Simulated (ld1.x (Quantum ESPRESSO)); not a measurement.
# Pseudopotential generation for caesium: ultrasoft, LDA (PW92)

Task: generate the file, and judge it by its errors in other configurations, its logarithmic derivatives, its ghosts and its cutoff.

Method: ld1.x (Quantum ESPRESSO) 7.5, LDA (PW92), scalar-relativistic.

### 1 Starting point

The settings as typed:

```json
{"element": "caesium (Cs, Z = 55)", "type": "ultrasoft", "frozen core": "[Kr] 4d10", "valence charge": "9", "reference configuration": "5s2 5p6 5d0 6s1 6p0", "partial waves": "5s (bound): rcut 2.95, rcutus 3.25 bohr; 6s (bound): rcut 2.95, rcutus 3.25 bohr; 5p (bound): rcut 2.75, rcutus 3.25 bohr; 6p (bound, empty): rcut 2.75, rcutus 3.25 bohr; 5d (bound, empty): rcut 3.45, rcutus 4.80 bohr; 5d channel at 1.05 Ry: rcut 3.45, rcutus 4.80 bohr", "local potential": "all-electron potential smoothed inside 2.50 bohr (lloc = -1)", "core correction": "a·sin(br)/r model core, default radius (core density twice the valence density)", "augmentation charge": "PSQ, radius 2.85 bohr"}
```

### 2 The generation run

Cs.in reads:

```
 &input
   title='Cs', zed=55., rel=1, dft='PW', iswitch=3,
   config='[Xe] 5d0 6s1 6p0',
   nld=3, rlderiv=5.20, eminld=-4.0, emaxld=5.0, deld=0.02
 /
 &inputp
   pseudotype=3, tm=.true., lloc=-1, rcloc=2.50,
   nlcc=.true.,
   which_augfun='PSQ', rmatch_augfun=2.85,
   file_pseudopw='Cs.UPF', file_wfcaegen='ae.wfc', file_wfcncgen='nc.wfc', file_beta='beta', file_chi='chi', file_wfcusgen='us.wfc'
 /
6
5S  1  0   2.00   0.00  2.95  3.25  0.0
6S  2  0   1.00   0.00  2.95  3.25  0.0
5P  2  1   6.00   0.00  2.75  3.25  0.0
6P  3  1   0.00   0.00  2.75  3.25  0.0
5D  3  2   0.00   0.00  3.45  4.80  0.0
5D  3  2   0.00   1.05  3.45  4.80  0.0
 &test
   configts(1)='5s2 5p6 5d0 6s1 6p0'
 /
```

Command:

```bash
$ ld1.x < Cs.in > Cs.out
```

Output in Cs.out (without the banner and most projector matrices):

```text
     Program LD1 v.7.5
     --------------------------- All-electron run ----------------------------

     Cs
     scalar relativistic calculation

     atomic number is 55.00
     dft =PW   lsd =0 sic =0 latt =0  beta=0.20 tr2=1.0E-14
     Exchange-correlation= PW
                           (   1   4   0   0   0   0   0)
     mesh =1251 r(mesh) = 101.25750 a.u. xmin = -7.00 dx = 0.01250
     1 Ry =  13.60569312 eV, c = 137.03599908

     n l     nl                  e(Ry)          e(Ha)          e(eV)
     1 0     1S 1( 2.00)     -2628.4288     -1314.2144    -35761.5963
     2 0     2S 1( 2.00)      -412.3718      -206.1859     -5610.6040
     2 1     2P 1( 6.00)      -370.1137      -185.0568     -5035.6528
     3 0     3S 1( 2.00)       -85.6939       -42.8470     -1165.9251
     3 1     3P 1( 6.00)       -72.0937       -36.0469      -980.8851
     4 0     4S 1( 2.00)       -16.1493        -8.0746      -219.7221
     4 1     4P 1( 6.00)       -11.7955        -5.8978      -160.4862
     3 2     3D 1(10.00)       -52.0760       -26.0380      -708.5295
     5 0     5S 1( 2.00)        -1.9770        -0.9885       -26.8983
     5 1     5P 1( 6.00)        -1.0000        -0.5000       -13.6061
     4 2     4D 1(10.00)        -5.4577        -2.7289       -74.2562
     5 2     5D 1( 0.00)        -0.0351        -0.0176        -0.4779
     6 0     6S 1( 1.00)        -0.1635        -0.0818        -2.2251
     6 1     6P 1( 0.00)        -0.0573        -0.0287        -0.7799

     final scf error:  2.8E-15 reached in  30 iterations

     Etot =  -15561.666360 Ry,   -7780.833180 Ha, -211727.256974 eV

     Ekin =   16392.331452 Ry,    8196.165726 Ha,  223029.031308 eV
     Encl =  -37670.548368 Ry,  -18835.274184 Ha, -512533.920870 eV
     Eh   =    6088.259354 Ry,    3044.129677 Ha,   82834.988429 eV
     Exc  =    -371.708798 Ry,    -185.854399 Ha,   -5057.355842 eV

     normalization and overlap integrals

     s(1S/1S) =  1.000000  <r> =   0.0261  <r2> =    0.0009  r(max) =   0.0169
     s(2S/2S) =  1.000000  <r> =   0.1122  <r2> =    0.0149  r(max) =   0.0947
     s(2P/2P) =  1.000000  <r> =   0.0982  <r2> =    0.0118  r(max) =   0.0765
     s(3S/3S) =  1.000000  <r> =   0.2995  <r2> =    0.1025  r(max) =   0.2739
     s(3P/3P) =  1.000000  <r> =   0.2973  <r2> =    0.1025  r(max) =   0.2672
     s(4S/4S) =  1.000000  <r> =   0.6950  <r2> =    0.5455  r(max) =   0.6409
     s(4P/4P) =  1.000000  <r> =   0.7399  <r2> =    0.6233  r(max) =   0.6738
     s(3D/3D) =  1.000000  <r> =   0.2737  <r2> =    0.0885  r(max) =   0.2215
     s(5S/5S) =  1.000000  <r> =   1.7362  <r2> =    3.4027  r(max) =   1.5375
     s(5P/5P) =  1.000000  <r> =   2.0881  <r2> =    4.9897  r(max) =   1.7641
     s(4D/4D) =  1.000000  <r> =   0.8374  <r2> =    0.8170  r(max) =   0.7172
     s(5D/5D) =  1.000000  <r> =   5.7727  <r2> =   42.8719  r(max) =   3.4648
     s(6S/6S) =  1.000000  <r> =   5.5430  <r2> =   35.0270  r(max) =   4.6770
     s(6P/6P) =  1.000000  <r> =   7.8314  <r2> =   70.1650  r(max) =   6.5546

     ------------------------ End of All-electron run ------------------------

     --------------------- Generating US pseudopotential ---------------------

      Generating local potential from pseudized AE potential:
      Matching radius rcloc =   2.5000

      Local pseudo, rcloc= 2.503 Estimated cut-off energy=     3.98 Ry

      Computing core charge for nlcc:

       r > 1.26 : true rho core
       r < 1.26 : rho core = a sin(br)/r    a=  10.72  b=   2.15

      Integrated core pseudo-charge :   7.95
      Wfc-us  5S rcutus= 3.214  Estimated cut-off energy=     5.50 Ry
      Wfc-us  6S rcutus= 3.214  Estimated cut-off energy=    11.22 Ry
      Wfc-us  5P rcutus= 3.214  Estimated cut-off energy=     8.18 Ry
      Wfc-us  6P rcutus= 3.214  Estimated cut-off energy=    14.98 Ry
      Wfc-us  5D rcutus= 4.795  Estimated cut-off energy=     4.88 Ry
      Wfc-us  5D rcutus= 4.795  Estimated cut-off energy=     4.92 Ry

     Q pseudized with Bessel functions
     Expected ecutrho=      54.0444 due to l1=  1   l2=  2

     ------------------- End of pseudopotential generation -------------------

     [... the all-electron block is printed once more ...]


     Computing logarithmic derivative in   5.20144
     Computing logarithmic derivative in   5.20144
     Computing the partial wave expansion
     R is outside the sphere for l=    0 j= 0.00
     R is outside the sphere for l=    0 j= 0.00
     R is outside the sphere for l=    1 j= 0.00
     R is outside the sphere for l=    1 j= 0.00
     R is outside the sphere for l=    2 j= 0.00
     R is outside the sphere for l=    2 j= 0.00

     ---------------------- Testing the pseudopotential ----------------------

     Cs
     scalar relativistic calculation

     atomic number is 55.00   valence charge is  9.00
     dft =PW   lsd =0 sic =0 latt =0  beta=0.20 tr2=1.0E-14
     mesh =1251 r(mesh) = 101.25750 xmin = -7.00 dx = 0.01250

     n l     nl             e AE (Ry)        e PS (Ry)    De AE-PS (Ry)
     1 0     5S   1( 2.00)       -1.97699       -1.97698       -0.00001
     2 1     5P   1( 6.00)       -1.00003       -1.00002       -0.00001
     3 2     5D   1( 0.00)       -0.03513       -0.03512       -0.00000
     2 0     6S   1( 1.00)       -0.16354       -0.16354       -0.00000
     3 1     6P   1( 0.00)       -0.05732       -0.05732       -0.00000

     eps = 1.3E-15  iter =  4

     Etot =  -15561.666360 Ry,   -7780.833180 Ha, -211727.256974 eV
     Etotps =   -53.447750 Ry,     -26.723875 Ha,    -727.193689 eV

     Ekin =       9.412893 Ry,       4.706447 Ha,     128.068938 eV
     Encl =     -81.041196 Ry,     -40.520598 Ha,   -1102.621638 eV
     Ehrt =      33.073336 Ry,      16.536668 Ha,     449.985658 eV
     Ecxc =     -19.894826 Ry,      -9.947413 Ha,    -270.682891 eV
     (Ecc =     -11.525750 Ry,      -5.762875 Ha,    -156.815820 eV)
     Epseu=       5.002042 Ry,       2.501021 Ha,      68.056244 eV

     ---------------------- End of pseudopotential test ----------------------
```

It took 1.6 s on 1 thread of Neoverse-V2, shared host. This counts the later configuration tests of the new file too.

Partial waves on a coarse radial grid (AE all-electron, PS pseudo):

| r (bohr) | 5d AE | 5d PS | 5s AE | 5s PS |
| --- | --- | --- | --- | --- |
| 0.240 | 0.0650 | 0.0005 | 0.3053 | 0.2295 |
| 0.480 | -0.1088 | 0.0041 | -0.4201 | 0.4399 |
| 0.720 | -0.1303 | 0.0133 | -0.2502 | 0.6142 |
| 0.960 | -0.0438 | 0.0300 | 0.3221 | 0.7401 |
| 1.200 | 0.0648 | 0.0551 | 0.7231 | 0.8112 |
| 1.440 | 0.1610 | 0.0881 | 0.8810 | 0.8272 |
| 1.680 | 0.2366 | 0.1278 | 0.8728 | 0.7941 |
| 1.920 | 0.2923 | 0.1717 | 0.7791 | 0.7225 |
| 2.160 | 0.3318 | 0.2172 | 0.6543 | 0.6260 |
| 2.400 | 0.3589 | 0.2613 | 0.5284 | 0.5189 |
| 2.640 | 0.3766 | 0.3010 | 0.4155 | 0.4140 |
| 2.880 | 0.3875 | 0.3344 | 0.3206 | 0.3208 |
| 3.120 | 0.3934 | 0.3600 | 0.2441 | 0.2441 |
| 3.360 | 0.3958 | 0.3775 | 0.1838 | 0.1838 |
| 3.600 | 0.3956 | 0.3875 | 0.1374 | 0.1374 |
| 3.840 | 0.3937 | 0.3912 | 0.1020 | 0.1020 |
| 4.080 | 0.3906 | 0.3903 | 0.0754 | 0.0754 |
| 4.320 | 0.3865 | 0.3867 | 0.0556 | 0.0556 |
| 4.560 | 0.3817 | 0.3817 | 0.0408 | 0.0408 |
| 4.800 | 0.3763 | 0.3763 | 0.0299 | 0.0299 |
| 5.040 | 0.3703 | 0.3703 | 0.0218 | 0.0218 |
| 5.280 | 0.3639 | 0.3639 | 0.0160 | 0.0160 |
| 5.520 | 0.3571 | 0.3571 | 0.0116 | 0.0116 |
| 5.760 | 0.3499 | 0.3499 | 0.0085 | 0.0085 |
| 6.000 | 0.3422 | 0.3422 | 0.0061 | 0.0061 |
| 6.240 | 0.3343 | 0.3343 | 0.0045 | 0.0045 |

### 3 Testing the new file in other configurations

Cs.test.in reads:

```
 &input
   title='Cs', zed=55., rel=1, dft='PW', iswitch=2,
   config='[Xe] 5d0 6s1 6p0'
 /
 &test
   file_pseudo='Cs.UPF', nconf=10,
   configts(1)='5s2 5p6 5d0 6s1 6p0',
   configts(2)='5s2 5p6 5d0 6s0 6p0',
   configts(3)='5s2 5p6 5d0 6s0.5 6p0',
   configts(4)='5s2 5p6 5d0 6s0 6p1',
   configts(5)='5s2 5p6 5d1 6s0 6p0',
   configts(6)='5s2 5p6 5d0.5 6s0.5 6p0',
   configts(7)='5s1 5p6 5d0 6s1 6p0',
   configts(8)='5s2 5p5 5d0 6s1 6p0',
   configts(9)='5s2 5p6 5d0 6s1 6p0', lsdts(9)=1,
   configts(10)='5s2 5p6 5d0 6s0.5 6p0', lsdts(10)=1
 /
```

Command:

```bash
$ ld1.x < Cs.test.in > Cs.test.out
```

Cs.test.out, the pseudopotential blocks:

```text
     ---------------------- Testing the pseudopotential ----------------------

     Cs
     scalar relativistic calculation

     atomic number is 55.00   valence charge is  9.00
     dft =PW   lsd =0 sic =0 latt =0  beta=0.20 tr2=1.0E-14
     mesh =1251 r(mesh) = 101.25750 xmin = -7.00 dx = 0.01250

     n l     nl             e AE (Ry)        e PS (Ry)    De AE-PS (Ry)
     1 0     5S   1( 2.00)       -1.97699       -1.97698       -0.00001
     2 1     5P   1( 6.00)       -1.00003       -1.00002       -0.00001
     3 2     5D   1( 0.00)       -0.03513       -0.03512       -0.00000
     2 0     6S   1( 1.00)       -0.16354       -0.16354       -0.00000
     3 1     6P   1( 0.00)       -0.05732       -0.05732       -0.00000

     eps = 1.3E-15  iter =  4

     Etot =  -15561.666360 Ry,   -7780.833180 Ha, -211727.256974 eV
     Etotps =   -53.447750 Ry,     -26.723875 Ha,    -727.193689 eV

     Ekin =       9.412893 Ry,       4.706447 Ha,     128.068938 eV
     Encl =     -81.041196 Ry,     -40.520598 Ha,   -1102.621638 eV
     Ehrt =      33.073336 Ry,      16.536668 Ha,     449.985658 eV
     Ecxc =     -19.894826 Ry,      -9.947413 Ha,    -270.682891 eV
     (Ecc =     -11.525750 Ry,      -5.762875 Ha,    -156.815820 eV)
     Epseu=       5.002042 Ry,       2.501021 Ha,      68.056244 eV

     ---------------------- End of pseudopotential test ----------------------

     ---------------------- Testing the pseudopotential ----------------------

     Cs
     [...]
     n l     nl             e AE (Ry)        e PS (Ry)    De AE-PS (Ry)
     1 0     5S   1( 2.00)       -2.36527       -2.37372        0.00845  !
     2 1     5P   1( 6.00)       -1.38390       -1.38757        0.00367
     3 2     5D   1( 0.00)       -0.32852       -0.32776       -0.00076
     2 0     6S   1( 0.00)       -0.41501       -0.41771        0.00270
     3 1     6P   1( 0.00)       -0.24557       -0.24425       -0.00133

     eps = 2.2E-15  iter =  7

     Etot =  -15561.372611 Ry,   -7780.686306 Ha, -211723.260322 eV
     Etotps =   -53.153271 Ry,     -26.576636 Ha,    -723.187096 eV
     dEtot_ae =       0.293748 Ry
     dEtot_ps =       0.294479 Ry,   Delta E=      -0.000731 Ry

     [...]
     ---------------------- End of pseudopotential test ----------------------

     ---------------------- Testing the pseudopotential ----------------------

     Cs
     [...]
     n l     nl             e AE (Ry)        e PS (Ry)    De AE-PS (Ry)
     1 0     5S   1( 2.00)       -2.15947       -2.16182        0.00235
     2 1     5P   1( 6.00)       -1.18090       -1.18174        0.00084
     3 2     5D   1( 0.00)       -0.17521       -0.17483       -0.00039
     2 0     6S   1( 0.50)       -0.29451       -0.29497        0.00046
     3 1     6P   1( 0.00)       -0.16224       -0.16185       -0.00039

     eps = 7.0E-15  iter = 10

     Etot =  -15561.552183 Ry,   -7780.776092 Ha, -211725.703526 eV
     Etotps =   -53.333487 Ry,     -26.666743 Ha,    -725.639052 eV
     dEtot_ae =       0.114176 Ry
     dEtot_ps =       0.114264 Ry,   Delta E=      -0.000087 Ry

     [...]
     ---------------------- End of pseudopotential test ----------------------

     ---------------------- Testing the pseudopotential ----------------------

     Cs
     [...]
     n l     nl             e AE (Ry)        e PS (Ry)    De AE-PS (Ry)
     1 0     5S   1( 2.00)       -2.07106       -2.08348        0.01242  !
     2 1     5P   1( 6.00)       -1.09156       -1.09762        0.00606  !
     3 2     5D   1( 0.00)       -0.08939       -0.08934       -0.00005
     2 0     6S   1( 0.00)       -0.20886       -0.21171        0.00285
     3 1     6P   1( 1.00)       -0.09721       -0.09708       -0.00014

     eps = 2.1E-15  iter =  9

     Etot =  -15561.558049 Ry,   -7780.779025 Ha, -211725.783332 eV
     Etotps =   -53.338214 Ry,     -26.669107 Ha,    -725.703370 eV
     dEtot_ae =       0.108311 Ry
     dEtot_ps =       0.109536 Ry,   Delta E=      -0.001226 Ry

     [...]
     ---------------------- End of pseudopotential test ----------------------

     ---------------------- Testing the pseudopotential ----------------------

     Cs
     [...]
     n l     nl             e AE (Ry)        e PS (Ry)    De AE-PS (Ry)
     1 0     5S   1( 2.00)       -1.98166       -1.99396        0.01231  !
     2 1     5P   1( 6.00)       -1.00628       -1.01226        0.00598  !
     3 2     5D   1( 1.00)       -0.04562       -0.04564        0.00002
     2 0     6S   1( 0.00)       -0.17021       -0.17277        0.00255
     3 1     6P   1( 0.00)       -0.07063       -0.07064        0.00001

     eps = 2.8E-15  iter = 17

     Etot =  -15561.539845 Ry,   -7780.769922 Ha, -211725.535647 eV
     Etotps =   -53.319938 Ry,     -26.659969 Ha,    -725.454715 eV
     dEtot_ae =       0.126515 Ry
     dEtot_ps =       0.127812 Ry,   Delta E=      -0.001297 Ry

     [...]
     ---------------------- End of pseudopotential test ----------------------

     ---------------------- Testing the pseudopotential ----------------------

     Cs
     [...]
     n l     nl             e AE (Ry)        e PS (Ry)    De AE-PS (Ry)
     1 0     5S   1( 2.00)       -1.97647       -1.98177        0.00530  !
     2 1     5P   1( 6.00)       -1.00039       -1.00269        0.00230
     3 2     5D   1( 0.50)       -0.03943       -0.03916       -0.00028
     2 0     6S   1( 0.50)       -0.16607       -0.16699        0.00091
     3 1     6P   1( 0.00)       -0.06384       -0.06364       -0.00021

     eps = 3.5E-15  iter = 11

     Etot =  -15561.602631 Ry,   -7780.801316 Ha, -211726.389903 eV
     Etotps =   -53.383676 Ry,     -26.691838 Ha,    -726.321908 eV
     dEtot_ae =       0.063729 Ry
     dEtot_ps =       0.064075 Ry,   Delta E=      -0.000346 Ry

     [...]
     ---------------------- End of pseudopotential test ----------------------
```


Excitation and ionisation energies from 5s2 5p6 5d0 6s1 6p0, with the error of the potential.

| valence configuration | charge | ΔE all-electron (eV) | error AE − PS (meV) |
| --- | --- | --- | --- |
| 5s2 5p6 5d0 6s0 6p0 | +1 | 3.997 | -9.9 |
| 5s2 5p6 5d0 6s0.5 6p0 | +0.5 | 1.553 | -1.2 |
| 5s2 5p6 5d0 6s0 6p1 | 0 | 1.474 | -17 |
| 5s2 5p6 5d1 6s0 6p0 | 0 | 1.721 | -18 |
| 5s2 5p6 5d0.5 6s0.5 6p0 | 0 | 0.867 | -4.7 |

### 4 Logarithmic derivatives

Taken from the files of the generation run. The phase is arctan(r·u′/u) with u = r·R, unwrapped, with energies in Ry. A pole is an energy at which the radial function vanishes at the test radius. The pseudo phase is shifted by a multiple of π to meet the all-electron one at the reference energy. Levels narrower than the energy grid can be missing from the poles. Left out: p, where the overlap operator is not positive , so their phases aren't trusted. The last column is the largest difference on the grid between −1 and +1 Ry.

```tsv
channel	radius (bohr)	reference (Ry)	poles AE	poles PS	window around the reference with phases within 0.05 rad (Ry)	largest difference near zero (rad)
s	5.20	-0.16	-1.97, 0.32, 2.54	-1.97, 0.32, 2.58	below 1.2	0.002
d	5.20	-0.04	0.18, 1.70, 4.25	0.17, 1.66, 3.60	below 2.1	0.019
```

Phases (rad) along the scan:

| E (Ry) | d AE | d PS | s AE | s PS |
| --- | --- | --- | --- | --- |
| -4.00 | 1.474 | 1.474 | 1.471 | 1.471 |
| -3.52 | 1.468 | 1.468 | 1.464 | 1.464 |
| -3.04 | 1.460 | 1.460 | 1.455 | 1.455 |
| -2.56 | 1.450 | 1.450 | 1.443 | 1.443 |
| -2.08 | 1.436 | 1.436 | 1.425 | 1.425 |
| -1.60 | 1.417 | 1.417 | -1.739 | -1.739 |
| -1.12 | 1.385 | 1.385 | -1.784 | -1.784 |
| -0.64 | 1.319 | 1.319 | -1.903 | -1.903 |
| -0.16 | 0.910 | 0.909 | -3.551 | -3.551 |
| 0.32 | -1.721 | -1.724 | -4.714 | -4.714 |
| 0.80 | -3.196 | -3.214 | -4.916 | -4.914 |
| 1.28 | -4.582 | -4.583 | -6.183 | -6.111 |
| 1.76 | -4.726 | -4.738 | -7.672 | -7.664 |
| 2.24 | -4.838 | -4.929 | -7.811 | -7.805 |
| 2.72 | -5.329 | -7.528 | -7.877 | -7.871 |
| 3.20 | -7.620 | -7.795 | -7.944 | -7.931 |
| 3.68 | -7.785 | -7.864 | -8.102 | -8.046 |
| 4.16 | -7.846 | -7.920 | -10.267 | -9.228 |
| 4.64 | -7.892 | -8.025 | -10.855 | -10.797 |

### 5 Plane-wave convergence, by spherical Bessel functions

A separate test, outside the generator: the pseudo-atom's Hamiltonian at the reference potential is diagonalised in spherical Bessel functions j_l(qr) that vanish at 20 bohr, with q² up to the cutoff.

No cutoffs are read. The overlap operator is not positive in p (lowest eigenvalue -0.142), so the test is not defined there. The ghost test is not conclusive.

### 6 Summary of results

| quantity | value |
| --- | --- |
| cutoffs | not determined |
| bound ghosts | not determined |
| largest test error (AE − PS) | -18 meV, for 5s2 5p6 5d1 6s0 6p0 (4 tests unsolved) |
| largest phase difference near zero energy, channels read | 0.019 rad |
| lowest eigenvalue of the overlap (Bessel basis) | -0.142 (p) |
| density cutoff estimated by the generator | 54 Ry |

**Reading.** The overlap operator is not positive definite in p, so a plane-wave run would break down once the basis is large enough. By total energies transferability is good where solved: the largest error is 18 meV on 1.7 eV, for 5s2 5p6 5d1 6s0 6p0. The test run broke off, so later configurations gave nothing; the verdict rests on few tests. No cutoffs are read. Ghosts could not be judged. Near zero energy the phases of the channels with partial waves that could be evaluated agree within 0.019 rad. These are tests on the free atom; a crystal test is still owed.
